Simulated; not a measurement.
# Y3GaC: a trial structure relaxed

Where does Y3GaC go from the start given, rhombohedral perovskite type (R-3c, No. 167)?

Program: an electronic-structure code. Level of theory: DFT PBEsol, scalar-relativistic, plane waves, PAW. These are calculated values, not measurements.

1 further run of the same task is left out (set aside as unsound or not needed). Runs told in other sessions of the task aren't counted.

### Step 1. Starting point

The structure is trigonal, space group R-3c (No. 167). The conventional cell has a = 6.619 Å, b = 6.619 Å, c = 16.178 Å, α = 90.00°, β = 90.00°, γ = 120.00°. Around Y (site symmetry 2) lie 2 C at 2.34 Å. Ga (site symmetry 32) is surrounded by 12 Y at 3.14 to 3.48 Å. C (site symmetry -3) has 6 Y at 2.34 Å in its first shell of neighbours.

As a file:

```xyz
10
Lattice="3.3096 1.9108 5.3926 -3.3096 1.9108 5.3926 0.0000 -3.8217 5.3926" Properties=species:S:1:pos:R:3 pbc="T T T"
Y    -0.1655   -1.9108    6.7407
Y    -1.5721    1.0987    6.7407
Y     0.1655    1.9108    9.4370
Y    -1.7376   -0.8121    9.4370
Y     1.5721   -1.0987    9.4370
Y     1.7376    0.8121    6.7407
Ga    0.0000    0.0000   12.1333
Ga    0.0000    0.0000    4.0444
C     0.0000    0.0000    8.0889
C     0.0000    0.0000    0.0000
```

### Step 2. A first look at the start

input.yaml

```yaml
crystal:
  lattice:
    - [3.3096476227, 1.9108259458, 5.3925850569]
    - [-3.3096476227, 1.9108259458, 5.3925850569]
    - [0.0, -3.8216518918, 5.3925850569]
  atoms:
    - { symbol: "Y", position: [0.225, 0.275, 0.75] }
    - { symbol: "Y", position: [0.275, 0.75, 0.225] }
    - { symbol: "Y", position: [0.775, 0.725, 0.25] }
    - { symbol: "Y", position: [0.25, 0.775, 0.725] }
    - { symbol: "Y", position: [0.725, 0.25, 0.775] }
    - { symbol: "Y", position: [0.75, 0.225, 0.275] }
    - { symbol: Ga, position: [0.75, 0.75, 0.75] }
    - { symbol: Ga, position: [0.25, 0.25, 0.25] }
    - { symbol: C, position: [0.5, 0.5, 0.5] }
    - { symbol: C, position: [0.0, 0.0, 0.0] }
basis:
  ecutwfc: 420
kpoints:
  mp_grid: { grid: [3, 3, 3] }
hamiltonian:
  xc: pbesol
scf:
  occupations: { method: gaussian, width: 0.1 }
  lower_state_search: "off"
output:
  forces: true
  stress: true
  eigenvalues: true
```

The run is started by

```
$ dft run input.yaml --threads 1 --pin off --max-ram 2560MiB --backend cpu --events-out ev --progress --plain --runs-dir out
```

Output, shortened:

```text
Warning: RAYON_NUM_THREADS=1 ignored (pool sized by the plan → 1); use --threads N
[...]
Pseudopotentials: kind: paw
Pseudopotential: Y, paw, valence charge 11, recommended cutoff 420 eV (normal), Y.paw
Pseudopotential: Ga, paw, valence charge 13, recommended cutoff 420 eV (normal), Ga.paw
Pseudopotential: C, paw, valence charge 4, recommended cutoff 420 eV (normal), C.paw
Functional definition: PBEsol
[...]
Crystal: 10 atoms, lattice volume = 204.621 Å³
Basis set: ecut = 420 eV, 3991 PW (Γ), exchange–correlation on 90×90×90 points (8 copies of the dense FFT grid, shifted against one another)
Bands: 60, of which v1, the nominal top of the filled ones, is band 50 counted from 1 (49 counted from 0)
[...]
Entropy (-TS):   -0.007297 eV (-0.730 meV/atom)
Fermi energy:    11.114960 eV
[...]
--- Forces (eV/Å), atoms counted from 1 ---
  atom   1  Y     -0.12315429     0.00000000     0.00000000
  atom   2  Y      0.06157714     0.10665474     0.00000000
  atom   3  Y      0.12315429     0.00000000     0.00000000
  atom   4  Y     -0.06157714     0.10665474     0.00000000
  atom   5  Y     -0.06157714    -0.10665474    -0.00000000
  atom   6  Y      0.06157714    -0.10665474    -0.00000000
  atom   7  Ga     0.00000000     0.00000000     0.00000000
  atom   8  Ga    -0.00000000    -0.00000000     0.00000000
[...]
--- Stress (GPa, compression-positive) ---
        7.697895       0.000000       0.000000
        0.000000       7.697895      -0.000000
       -0.000000      -0.000000       8.195112
  P = ⅓ Tr σ = 7.8636 GPa (78.636 kbar)
--- Band table (eV; the first three rows and the last of 6) ---
[...]
```

Run time: 6.7 s. Hardware: 1 thread of Arm Neoverse V1, shared host; peak memory 0.46 GiB.

From the probe: pressure 7.9 GPa, largest force 0.12 eV/Å, gap on this mesh 0.13 eV. With stress or forces this large, a rough relaxation on a coarse mesh goes ahead of the careful one.

(Part 1 of 3 ends here.)
